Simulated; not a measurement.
# BeS: a single-point run

Wanted: a converged single-point run for BeS, and a check of what comes out. The structure is shown as the input types it. The cell is built on a prototype (rocksalt) and needn't be the phase found in nature.

Program: an electronic-structure code. Level of theory: density functional or hybrid calculation with the settings of its input, plane waves (as first typed). These are calculated values, not measurements.

## 1. The system as given

It takes space group Fm-3m (No. 225, cubic). Conventional cell: a = 4.635 Å, b = 4.635 Å, c = 4.635 Å, α = 90.00°, β = 90.00°, γ = 90.00°. Be (site symmetry m-3m) has 6 S at 2.32 Å as nearest neighbours. Around S (site symmetry m-3m) lie 6 Be at 2.32 Å.

The cell carries a charge of -0.05 e.

Structure file:

```
CELL_PARAMETERS angstrom
0.00000 2.31730 2.31730
2.31730 0.00000 2.31730
2.31730 2.31730 0.00000
ATOMIC_POSITIONS crystal
Be 0.00000 0.00000 0.00000
S 0.50000 0.50000 0.50000
```

## 2. Running it

input.yaml reads:

```yaml
crystal:
  lattice:
    - [0.0, 2.3172971969, 2.3172971969]
    - [2.3172971969, 0.0, 2.3172971969]
    - [2.3172971969, 2.3172971969, 0.0]
  atoms:
    - { symbol: Be, position: [0.0, 0.0, 0.0] }
    - { symbol: S, position: [0.5, 0.5, 0.5] }
kpoints:
  mp_grid: { grid: [6, 6, 6] }
hamiltonian:
  xc: pbesol
scf:
  occupations: { method: fixed }
  n_extra_bands: 4
  max_iter: 67
output:
  forces: true
  stress: true
  eigenvalues: true
total_charge: -0.05
```

Started as:

```
dft run input.yaml --threads 4 --pin off --max-ram 3686MiB --backend cpu --events-out ev --progress --plain --runs-dir out
```

**Question.** How will this run end, and is anything wrong with its input?

The program refused the input before any cycle. The line that matters: «inconsistent input (total_charge, scf.occupations.method): -0.05 gives a fractional electron count (8.050) which fixed/explicit occupations and the σ = 0 step fill (a smearing width below the step floor) cannot realise ...»

The typed charge leaves an electron count that fixed occupations can't fill in whole bands.

Remedy: remove the charge, or use smearing if the charged cell is meant.

Timing: the run behind this (2 atoms in its input) lasted 0.53 s of wall time on 4 threads of Arm Neoverse V2. The host was shared with other jobs. The program was a development build.
